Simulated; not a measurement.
**C12 sheet: levels of theory**

Aim: for C12 sheet, compare levels of theory.

Method: DFT PBE, scalar-relativistic, plane waves, PAW, and further levels as typed in the inputs.

## 1. The structure to begin with

It takes space group P-3m1 (No. 164, trigonal). The conventional cell has a = 2.461 Å, b = 2.461 Å, c = 29.770 Å, α = 90.00°, β = 90.00°, γ = 120.00°. C (site symmetry 3m) has 3 C at 1.42 Å in its first shell of neighbours.

As a file:

```cif
data_structure
_symmetry_space_group_name_H-M 'P-3m1'
_symmetry_Int_Tables_number 164
_cell_length_a 2.4610
_cell_length_b 2.4610
_cell_length_c 29.7700
_cell_angle_alpha 90.000
_cell_angle_beta 90.000
_cell_angle_gamma 120.000
_cell_volume 156.15
loop_
_atom_site_label
_atom_site_type_symbol
_atom_site_symmetry_multiplicity
_atom_site_Wyckoff_symbol
_atom_site_fract_x
_atom_site_fract_y
_atom_site_fract_z
_atom_site_occupancy
C1 C 2 c 0.00000 0.00000 0.21834 1
C2 C 2 d 0.33333 0.66667 0.21834 1
C3 C 2 d 0.33333 0.66667 0.33100 1
C4 C 2 d 0.66667 0.33333 0.33100 1
C5 C 2 d 0.66667 0.33333 0.44367 1
C6 C 2 c 0.00000 0.00000 0.44367 1
```

## 2. Single point: C12 sheet, no spin

input.yaml reads:

```yaml
crystal:
  lattice:
    - [2.461, 0.0, 0.0]
    - [-1.2305, 2.1312885187, 0.0]
    - [0.0, 0.0, 29.77]
  atoms:
    - { symbol: C, position: [0.0, 0.0, 0.218341] }
    - { symbol: C, position: [0.333333, 0.666667, 0.218341] }
    - { symbol: C, position: [0.333333, 0.666667, 0.331004] }
    - { symbol: C, position: [0.666667, 0.333333, 0.331004] }
    - { symbol: C, position: [0.666667, 0.333333, 0.443668] }
    - { symbol: C, position: [0.0, 0.0, 0.443668] }
    - { symbol: C, position: [0.0, 0.0, 0.556332] }
    - { symbol: C, position: [0.333333, 0.666667, 0.556332] }
    - { symbol: C, position: [0.333333, 0.666667, 0.668996] }
    - { symbol: C, position: [0.666667, 0.333333, 0.668996] }
    - { symbol: C, position: [0.666667, 0.333333, 0.781659] }
    - { symbol: C, position: [0.0, 0.0, 0.781659] }
scf:
  occupations: { method: gaussian, width: 0.03 }
output:
  eigenstates:
    kpoints:
      - [0.333333, 0.333333, 0.0]
      - [0.332158, 0.332158, 0.0]
      - [0.330983, 0.330983, 0.0]
      - [0.329808, 0.329808, 0.0]
      - [0.328633, 0.328633, 0.0]
      - [0.327458, 0.327458, 0.0]
      - [0.326283, 0.326283, 0.0]
      - [0.325108, 0.325108, 0.0]
      - [0.323933, 0.323933, 0.0]
      - [0.322758, 0.322758, 0.0]
      - [0.321583, 0.321583, 0.0]
      - [0.320408, 0.320408, 0.0]
      - [0.319233, 0.319233, 0.0]
      - [0.318058, 0.318058, 0.0]
      - [0.316883, 0.316883, 0.0]
      - [0.315708, 0.315708, 0.0]
      - [0.314533, 0.314533, 0.0]
      - [0.313358, 0.313358, 0.0]
      - [0.312183, 0.312183, 0.0]
      - [0.311008, 0.311008, 0.0]
      - [0.309833, 0.309833, 0.0]
      - [0.308657, 0.308657, 0.0]
      - [0.307482, 0.307482, 0.0]
      - [0.306307, 0.306307, 0.0]
      - [0.305132, 0.305132, 0.0]
      - [0.303957, 0.303957, 0.0]
      - [0.302782, 0.302782, 0.0]
      - [0.301607, 0.301607, 0.0]
      - [0.300432, 0.300432, 0.0]
      - [0.299257, 0.299257, 0.0]
      - [0.298082, 0.298082, 0.0]
      - [0.334508, 0.334508, 0.0]
      - [0.335683, 0.335683, 0.0]
      - [0.336858, 0.336858, 0.0]
      - [0.338033, 0.338033, 0.0]
      - [0.339209, 0.339209, 0.0]
      - [0.340384, 0.340384, 0.0]
      - [0.341559, 0.341559, 0.0]
      - [0.342734, 0.342734, 0.0]
      - [0.343909, 0.343909, 0.0]
      - [0.345084, 0.345084, 0.0]
      - [0.346259, 0.346259, 0.0]
      - [0.347434, 0.347434, 0.0]
      - [0.348609, 0.348609, 0.0]
      - [0.349784, 0.349784, 0.0]
      - [0.350959, 0.350959, 0.0]
      - [0.352134, 0.352134, 0.0]
      - [0.353309, 0.353309, 0.0]
      - [0.354484, 0.354484, 0.0]
      - [0.355659, 0.355659, 0.0]
      - [0.356834, 0.356834, 0.0]
      - [0.358009, 0.358009, 0.0]
      - [0.359184, 0.359184, 0.0]
      - [0.360359, 0.360359, 0.0]
      - [0.361534, 0.361534, 0.0]
      - [0.362709, 0.362709, 0.0]
      - [0.363884, 0.363884, 0.0]
      - [0.365059, 0.365059, 0.0]
      - [0.366234, 0.366234, 0.0]
      - [0.36741, 0.36741, 0.0]
      - [0.368585, 0.368585, 0.0]
hamiltonian:
  xc: pbe
kpoints:
  mp_grid: { grid: [24, 24, 1] }
```

The run is started by

```
$ dft run input.yaml --threads 8 --pin off --max-ram 14336MiB --backend cpu --events-out ev --progress --plain --runs-dir out
```

The log of the run:

```text
Warning: the atoms were moved onto the symmetric positions of the space group found under crystal.symmetry.tolerance 1.0e-5 (fractional; no operation is sought that the atoms, as they stand in a round, miss by more than twice it, and no atom is moved by as much as it), and the run uses the moved positions. Before a round's move an operation carried an atom to 2.46e-6 Å from where it should land, the largest such distance. Atom 1 (counting from 0) moved farthest, by 1.42e-6 Å; the longest move in fractions of the cell, of whichever atom, is 0.04 of the tolerance, in 1 round. To run the atoms as typed, lower crystal.symmetry.tolerance until the operations that they miss are no longer found, or set crystal.symmetry.detect: false (a key that needs symmetry detection or time reversal refuses this as the deck is read). The positions used, in the order of the run's atom list: position: [0.0, 0.0, 0.218341]; position: [0.3333333333333333, 0.6666666666666666, 0.218341]; position: [0.3333333333333333, 0.6666666666666666, 0.331004]; position: [0.6666666666666666, 0.3333333333333333, 0.331004]; position: [0.6666666666666666, 0.3333333333333333, 0.443668]; position: [0.0, 0.0, 0.443668]; position: [0.0, 0.0, 0.556332]; position: [0.3333333333333333, 0.6666666666666666, 0.556332]; position: [0.3333333333333333, 0.6666666666666666, 0.668996]; position: [0.6666666666666666, 0.3333333333333333, 0.668996]; position: [0.6666666666666666, 0.3333333333333333, 0.781659]; position: [0.0, 0.0, 0.781659]; The lattice was moved too: crystal.lattice keeps the space group found at crystal.symmetry.tolerance 1.0e-5 only nearly: the operation that it misses by the most changes a squared length by the fraction 1.10e-11. The run uses the lattice that is a stretch of the typed one, with no rotation, onto the one that keeps every operation to a double's rounding (on a very oblique basis the stretch itself rounds by more); the deck's lattice vector that moved farthest moved by 7.80e-12 Å. To run the lattice as typed, set crystal.symmetry.detect: false, as for the atoms. crystal.lattice made exact, in Å and degrees: [[2.460999999992204, 0.0, 0.0], [-1.230499999996102, 2.1312885187067514, 0.0], [0.0, 0.0, 29.77]]. Pasted over the deck's crystal.lattice, beside positions in fractional coordinates, it runs the same cell (given as lengths and angles, that cell in the form's own orientation, a rigid turn of the misfit's size from the one run here, for which a checkpoint.post_process_only pass over this run's state can be refused: where this run relaxes nothing, give such a pass this deck's own crystal.lattice, as typed; behind a relaxation, as crystal.lattice, the state's own cell, identity.cell in its checkpoint.json), and a matrix so pasted ends this notice, except on a very skew basis of the lattice, where the rounding of the pasted numbers themselves can read as a misfit: the cell is then moved again, and that move is told again. The lattice as run is in this notice's lattice.as_run_ang field (Run.prep()["deck_notices"] in Python, the deck_notice line of an events file, deck_notices of dft run --dry-run=json, or deck_notices in record.json in the deck's checkpoint.write directory).
Warning: RAYON_NUM_THREADS=8 ignored (pool sized by the plan → 8); use --threads N
Engine: dft, x86_64-unknown-linux-gnu
Pseudopotentials: kind: paw
Pseudopotential: C, paw, valence charge 4, recommended cutoff 420 eV (normal), C.paw
Functional definition: PBE
  parameter kappa = 0.804
  parameter beta = 0.06672455060314922
  exchange = pbe_x(kappa = kappa, mu = beta*pi^2/3)
  correlation = pbe_c(beta = beta)
Crystal: 12 atoms, lattice volume = 156.147 Å³
Basis set: ecut = 420 eV, 2949 PW (Γ)
Bands: 36, of which v1, the nominal top of the filled ones, is band 24 counted from 1 (23 counted from 0)
Symmetry: 12 space group operations
Space group: P-3m1 (ITA 164), of the structure as read, at distance tolerance 5.4e-5 Å
k-points: 61 of 576
Non-local potential: C, projectors of the file, l = 0: 2, l = 1: 2, l = 2: 1
PAW form: soft (Blöchl's): semilocal exchange-correlation on the pseudo side does not see the compensation charge
PAW one-centre angular grid: C, 110 points (default); XC on 64 Gauss nodes
Initial density: superposition of atomic densities (neutral atoms: chi_scale 0, normalization atom), corrected by the library's trained network
Initial wavefunctions: pseudopotential atomic-orbital guess
Functional: x = pbe(κ = 0.804, μ = 0.2195149727645171), c = pbe(β = 0.06672455060314922)
SCF iter   1: F=—  HF=-3011.168422 eV  |F-HF|=—  |Δ(HF+E_count)|=         —  Δρ=2.31e-3  dr2=8.48e-3  ethr=1.77e-3  ⟨swp⟩=14.2  Hψ=15065  notcnv=0  defer=16
preconditioner: auto → LDOS  [metal: Δε(μ)=0.000 eV  Ē_g=15.482 eV  σ=0.030 eV  W_gap=0.01  n_scr=20 (ndim 8)  ℏωp=20.6 eV  f_vac=0.327  D(μ)=0.26/eV (n_scr^D=4)  β→1.0]
SCF iter   2: F=—  HF=-3011.171197 eV  |F-HF|=—  |Δ(HF+E_count)|=   2.78e-3  Δρ=8.99e-4  dr2=3.85e-3  ethr=1.77e-5  ⟨swp⟩=3.2  Hψ=4831  notcnv=0  defer=361
SCF iter   3: F=—  HF=-3011.170408 eV  |F-HF|=—  |Δ(HF+E_count)|=   7.90e-4  Δρ=3.96e-4  dr2=1.63e-3  ethr=8.01e-6  ⟨swp⟩=2.9  Hψ=3575  notcnv=0  defer=361
SCF iter   4: F=—  HF=-3011.170048 eV  |F-HF|=—  |Δ(HF+E_count)|=   3.59e-4  Δρ=1.33e-4  dr2=8.24e-5  ethr=3.39e-6  ⟨swp⟩=2.2  Hψ=2782  notcnv=0  defer=362
SCF iter   5: F=—  HF=-3011.170050 eV  |F-HF|=—  |Δ(HF+E_count)|=   1.69e-6  Δρ=6.25e-5  dr2=2.12e-6  ethr=1.72e-7  ⟨swp⟩=2.0  Hψ=2828  notcnv=0  defer=362
SCF iter   6: F=—  HF=-3011.170066 eV  |F-HF|=—  |Δ(HF+E_count)|=   1.59e-5  Δρ=1.40e-5  dr2=2.84e-7  ethr=4.42e-9  ⟨swp⟩=2.5  Hψ=3635  notcnv=0  defer=362
SCF iter   7: F=-3011.170066 eV  HF=-3011.170066 eV  |F-HF|=4.89e-9  |Δ(HF+E_count)|=   4.90e-7  Δρ=3.42e-6  dr2=3.29e-8  ethr=2.08e-10  ⟨swp⟩=35.6  Hψ=15112  notcnv=0
SCF 1 converged in 7 iterations: F = -3011.170066 eV  dr2 = 3.29e-8
NSCF: frozen V_eff on 61 k-points
SCF converged after 7 iterations
Free energy (F): -3011.170066 eV
Harris-Foulkes:  -3011.170066 eV  (|F-HF|=4.89e-9)
Internal energy: -3011.169949 eV  (E = F + TS)
E sigma→0 (E₀):  -3011.170008 eV
Entropy (-TS):   -0.000118 eV (-0.010 meV/atom)
Fermi energy:    3.379520 eV
--- Per-component energies (eV) ---
  E_band       = -277.670943
  E_kinetic    = 1092.924004
  E_local      = -23562.617182  (includes V_loc(G=0)·N_el)
  E_nonlocal   = 328.083874
  E_hartree    = 11329.887919
  E_xc         = -576.614754
  E_vxc        = -713.974911  (∫ρ·V_xc dr)
  E_paw        = -1192.310353  (= ΣΔE_a)
  E_vpaw       = -81.864701  (= ΣTr[D̂ρ^β])
  E_aug_tail   = 0.000091  (compensation charges beyond the density's cutoff)
  E_ewald      = 9569.476452
  E_smearing   = -0.000118  (= −TS)
  E_closure    = -0.000000  (closes the sum)
  Σ components = -3011.170066   (vs F -3011.170066, Δ=0.00e0)
--- Band table (eV; the first three rows and the last of 61) ---
  k-point 0: bands = ["-16.3212", "-16.2786", "-16.2173", "-16.1501", "-16.0907", "-16.0504", "-5.1102", "-4.8685", "-4.5039", "-4.0736", "-3.6559", "-3.3449", "0.3389", "0.3389", "0.3422", "0.3422", "0.3471", "0.3471", "0.3520", "0.3520", "0.3562", "0.3562", "0.3565", "0.3565", "6.8825", "7.0207", "7.9136", "8.5708", "8.8456", "10.3164", "10.3616", "11.7323", "11.7323", "11.7410", "11.7410", "11.7527"]
  k-point 1: bands = ["-16.2797", "-16.2372", "-16.1760", "-16.1090", "-16.0497", "-16.0096", "-5.0598", "-4.8183", "-4.4542", "-4.0246", "-3.6076", "-3.2973", "0.1673", "0.1715", "0.1773", "0.1832", "0.1876", "0.1888", "0.2476", "0.2516", "0.2571", "0.2627", "0.2671", "0.2681", "6.9381", "7.0760", "7.9649", "8.6250", "8.8953", "10.3628", "10.4132", "11.7491", "11.7599", "11.7730", "11.7921", "11.8010"]
  k-point 2: bands = ["-16.1553", "-16.1131", "-16.0524", "-15.9859", "-15.9271", "-15.8873", "-4.9086", "-4.6681", "-4.3057", "-3.8781", "-3.4632", "-3.1550", "-0.3216", "-0.3157", "-0.3075", "-0.2993", "-0.2932", "-0.2909", "-0.0067", "-0.0016", "0.0053", "0.0123", "0.0176", "0.0194", "7.1050", "7.2417", "8.1189", "8.7878", "9.0446", "10.5017", "10.5677", "11.7736", "11.7930", "11.8110", "11.8411", "11.8576"]
  k-point 60: bands = ["-9.2847", "-9.2847", "-9.2847", "-9.2803", "-9.2803", "-9.2255", "-9.2255", "-9.1900", "-9.1900", "-9.1899", "-9.1850", "-9.1850", "-7.2247", "-7.2247", "-7.2246", "-7.2246", "-7.2155", "-7.2155", "3.0247", "3.0247", "3.0258", "3.0399", "3.0399", "3.3793", "3.3797", "3.6933", "3.6933", "3.6948", "3.7117", "3.7117", "13.8635", "13.8809", "13.8809", "13.9798", "14.0142", "14.0142"]
```

It took 5.8 s on 8 threads of AMD EPYC 7R43 (Zen 3), shared host; peak memory 0.79 GiB.

## 3. Single point: LDA

Edit input.yaml of step 2 so:

```diff
@@ -85,3 +85,3 @@
 hamiltonian:
-  xc: pbe
+  xc: lda
 kpoints:
```

The run is started by

```
$ dft run input.yaml --threads 8 --pin off --max-ram 14336MiB --backend cpu --events-out ev --progress --plain --runs-dir out
```

The log of the run:

```text
Warning: the atoms were moved onto the symmetric positions of the space group found under crystal.symmetry.tolerance 1.0e-5 (fractional; no operation is sought that the atoms, as they stand in a round, miss by more than twice it, and no atom is moved by as much as it), and the run uses the moved positions. Before a round's move an operation carried an atom to 2.46e-6 Å from where it should land, the largest such distance. Atom 1 (counting from 0) moved farthest, by 1.42e-6 Å; the longest move in fractions of the cell, of whichever atom, is 0.04 of the tolerance, in 1 round. To run the atoms as typed, lower crystal.symmetry.tolerance until the operations that they miss are no longer found, or set crystal.symmetry.detect: false (a key that needs symmetry detection or time reversal refuses this as the deck is read). The positions used, in the order of the run's atom list: position: [0.0, 0.0, 0.218341]; position: [0.3333333333333333, 0.6666666666666666, 0.218341]; position: [0.3333333333333333, 0.6666666666666666, 0.331004]; position: [0.6666666666666666, 0.3333333333333333, 0.331004]; position: [0.6666666666666666, 0.3333333333333333, 0.443668]; position: [0.0, 0.0, 0.443668]; position: [0.0, 0.0, 0.556332]; position: [0.3333333333333333, 0.6666666666666666, 0.556332]; position: [0.3333333333333333, 0.6666666666666666, 0.668996]; position: [0.6666666666666666, 0.3333333333333333, 0.668996]; position: [0.6666666666666666, 0.3333333333333333, 0.781659]; position: [0.0, 0.0, 0.781659]; The lattice was moved too: crystal.lattice keeps the space group found at crystal.symmetry.tolerance 1.0e-5 only nearly: the operation that it misses by the most changes a squared length by the fraction 1.10e-11. The run uses the lattice that is a stretch of the typed one, with no rotation, onto the one that keeps every operation to a double's rounding (on a very oblique basis the stretch itself rounds by more); the deck's lattice vector that moved farthest moved by 7.80e-12 Å. To run the lattice as typed, set crystal.symmetry.detect: false, as for the atoms. crystal.lattice made exact, in Å and degrees: [[2.460999999992204, 0.0, 0.0], [-1.230499999996102, 2.1312885187067514, 0.0], [0.0, 0.0, 29.77]]. Pasted over the deck's crystal.lattice, beside positions in fractional coordinates, it runs the same cell (given as lengths and angles, that cell in the form's own orientation, a rigid turn of the misfit's size from the one run here, for which a checkpoint.post_process_only pass over this run's state can be refused: where this run relaxes nothing, give such a pass this deck's own crystal.lattice, as typed; behind a relaxation, as crystal.lattice, the state's own cell, identity.cell in its checkpoint.json), and a matrix so pasted ends this notice, except on a very skew basis of the lattice, where the rounding of the pasted numbers themselves can read as a misfit: the cell is then moved again, and that move is told again. The lattice as run is in this notice's lattice.as_run_ang field (Run.prep()["deck_notices"] in Python, the deck_notice line of an events file, deck_notices of dft run --dry-run=json, or deck_notices in record.json in the deck's checkpoint.write directory).
Warning: RAYON_NUM_THREADS=8 ignored (pool sized by the plan → 8); use --threads N
[... 3 set-up lines as earlier in the session ...]
Functional definition: SPW92
  exchange = slater_x
  correlation = pw_c
Crystal: 12 atoms, lattice volume = 156.147 Å³
Basis set: ecut = 420 eV, 2949 PW (Γ)
Bands: 36, of which v1, the nominal top of the filled ones, is band 24 counted from 1 (23 counted from 0)
[... 2 set-up lines as earlier in the session ...]
k-points: 61 of 576
[... 2 set-up lines as earlier in the session ...]
PAW frozen core: C, regenerated for the run's functional, and the local potential with it (the file was generated under x = pbe(κ = 0.804, μ = 0.2195149727645171), c = pbe(β = 0.06672455060314922))
[... 3 set-up lines as earlier in the session ...]
Functional: x = slater, c = lda
SCF iter   1: F=—  HF=-2915.717835 eV  |F-HF|=—  |Δ(HF+E_count)|=         —  Δρ=5.03e-3  dr2=1.58e-2  ethr=1.77e-3  ⟨swp⟩=14.4  Hψ=15143  notcnv=0  defer=27
preconditioner: auto → LDOS  [metal: Δε(μ)=0.000 eV  Ē_g=15.321 eV  σ=0.030 eV  W_gap=0.01  n_scr=20 (ndim 8)  ℏωp=20.6 eV  f_vac=0.327  D(μ)=0.26/eV (n_scr^D=4)  β→1.0]
SCF iter   2: F=—  HF=-2915.719145 eV  |F-HF|=—  |Δ(HF+E_count)|=   1.31e-3  Δρ=9.16e-4  dr2=5.23e-3  ethr=3.30e-5  ⟨swp⟩=3.1  Hψ=4657  notcnv=0  defer=363
SCF iter   3: F=—  HF=-2915.718925 eV  |F-HF|=—  |Δ(HF+E_count)|=   2.20e-4  Δρ=6.97e-4  dr2=4.71e-3  ethr=1.09e-5  ⟨swp⟩=2.8  Hψ=3517  notcnv=0  defer=366
SCF iter   4: F=—  HF=-2915.717911 eV  |F-HF|=—  |Δ(HF+E_count)|=   1.01e-3  Δρ=3.21e-4  dr2=7.32e-4  ethr=9.81e-6  ⟨swp⟩=2.5  Hψ=2662  notcnv=0  defer=366
SCF iter   5: F=—  HF=-2915.717740 eV  |F-HF|=—  |Δ(HF+E_count)|=   1.71e-4  Δρ=8.89e-5  dr2=4.32e-5  ethr=1.53e-6  ⟨swp⟩=2.0  Hψ=2653  notcnv=0  defer=366
SCF iter   6: F=—  HF=-2915.717733 eV  |F-HF|=—  |Δ(HF+E_count)|=   7.26e-6  Δρ=2.05e-5  dr2=1.41e-6  ethr=9.00e-8  ⟨swp⟩=2.0  Hψ=2972  notcnv=0  defer=366
SCF iter   7: F=—  HF=-2915.717733 eV  |F-HF|=—  |Δ(HF+E_count)|=   1.77e-7  Δρ=6.39e-6  dr2=1.00e-7  ethr=2.94e-9  ⟨swp⟩=2.1  Hψ=3174  notcnv=0  defer=366
SCF iter   8: F=-2915.717733 eV  HF=-2915.717733 eV  |F-HF|=1.60e-9  |Δ(HF+E_count)|=   1.33e-8  Δρ=1.37e-6  dr2=2.41e-9  ethr=2.08e-10  ⟨swp⟩=38.2  Hψ=14474  notcnv=0
SCF 1 converged in 8 iterations: F = -2915.717733 eV  dr2 = 2.41e-9
NSCF: frozen V_eff on 61 k-points
SCF converged after 8 iterations
Free energy (F): -2915.717733 eV
Harris-Foulkes:  -2915.717733 eV  (|F-HF|=1.60e-9)
Internal energy: -2915.717615 eV  (E = F + TS)
E sigma→0 (E₀):  -2915.717674 eV
Entropy (-TS):   -0.000118 eV (-0.010 meV/atom)
Fermi energy:    3.083678 eV
--- Per-component energies (eV) ---
  E_band       = -287.302538
  E_kinetic    = 1091.273011
  E_local      = -23572.029965  (includes V_loc(G=0)·N_el)
  E_nonlocal   = 340.986155
  E_hartree    = 11326.658768
  E_xc         = -570.059137
  E_vxc        = -708.718734  (∫ρ·V_xc dr)
  E_paw        = -1102.777000  (= ΣΔE_a)
  E_vpaw       = -92.127885  (= ΣTr[D̂ρ^β])
  E_aug_tail   = 0.000110  (compensation charges beyond the density's cutoff)
  E_ewald      = 9569.476452
  E_core_change = 0.753990  (= ΣΔE_core)
  E_smearing   = -0.000118  (= −TS)
  E_closure    = -0.000000  (closes the sum)
  Σ components = -2915.717733   (vs F -2915.717733, Δ=0.00e0)
--- Band table (eV; the first three rows and the last of 61) ---
  k-point 0: bands = ["-16.3884", "-16.3451", "-16.2818", "-16.2104", "-16.1449", "-16.0992", "-5.4646", "-5.2135", "-4.8339", "-4.3841", "-3.9456", "-3.6181", "0.0710", "0.0710", "0.0731", "0.0731", "0.0766", "0.0766", "0.0807", "0.0807", "0.0845", "0.0845", "0.0868", "0.0868", "6.6850", "6.8220", "7.4119", "8.3605", "8.3787", "9.8377", "10.1044", "11.4004", "11.4004", "11.4077", "11.4077", "11.4176"]
  k-point 1: bands = ["-16.3472", "-16.3039", "-16.2408", "-16.1696", "-16.1043", "-16.0587", "-5.4140", "-5.1631", "-4.7842", "-4.3350", "-3.8972", "-3.5705", "-0.0963", "-0.0933", "-0.0891", "-0.0840", "-0.0793", "-0.0761", "-0.0203", "-0.0175", "-0.0135", "-0.0087", "-0.0043", "-0.0012", "6.7391", "6.8763", "7.4632", "8.4102", "8.4333", "9.8846", "10.1552", "11.4151", "11.4257", "11.4362", "11.4560", "11.4670"]
  k-point 2: bands = ["-16.2235", "-16.1805", "-16.1179", "-16.0472", "-15.9825", "-15.9373", "-5.2622", "-5.0124", "-4.6352", "-4.1881", "-3.7526", "-3.4281", "-0.5739", "-0.5694", "-0.5628", "-0.5552", "-0.5482", "-0.5436", "-0.2746", "-0.2707", "-0.2654", "-0.2592", "-0.2533", "-0.2492", "6.9013", "7.0391", "7.6173", "8.5594", "8.5969", "10.0251", "10.3071", "11.4404", "11.4601", "11.4779", "11.5077", "11.5245"]
  k-point 60: bands = ["-9.3529", "-9.3529", "-9.3528", "-9.3522", "-9.3522", "-9.2998", "-9.2998", "-9.2536", "-9.2536", "-9.2535", "-9.2527", "-9.2527", "-7.5309", "-7.5309", "-7.5308", "-7.5308", "-7.5306", "-7.5305", "2.7212", "2.7212", "2.7226", "2.7355", "2.7355", "3.0835", "3.0839", "3.4113", "3.4113", "3.4132", "3.4293", "3.4293", "13.2431", "13.2665", "13.2665", "13.3619", "13.4255", "13.4255"]
```

It took 5.9 s on 8 threads of AMD EPYC 7R43 (Zen 3), shared host; peak memory 0.78 GiB.

(Continued in part 2 of 2.)
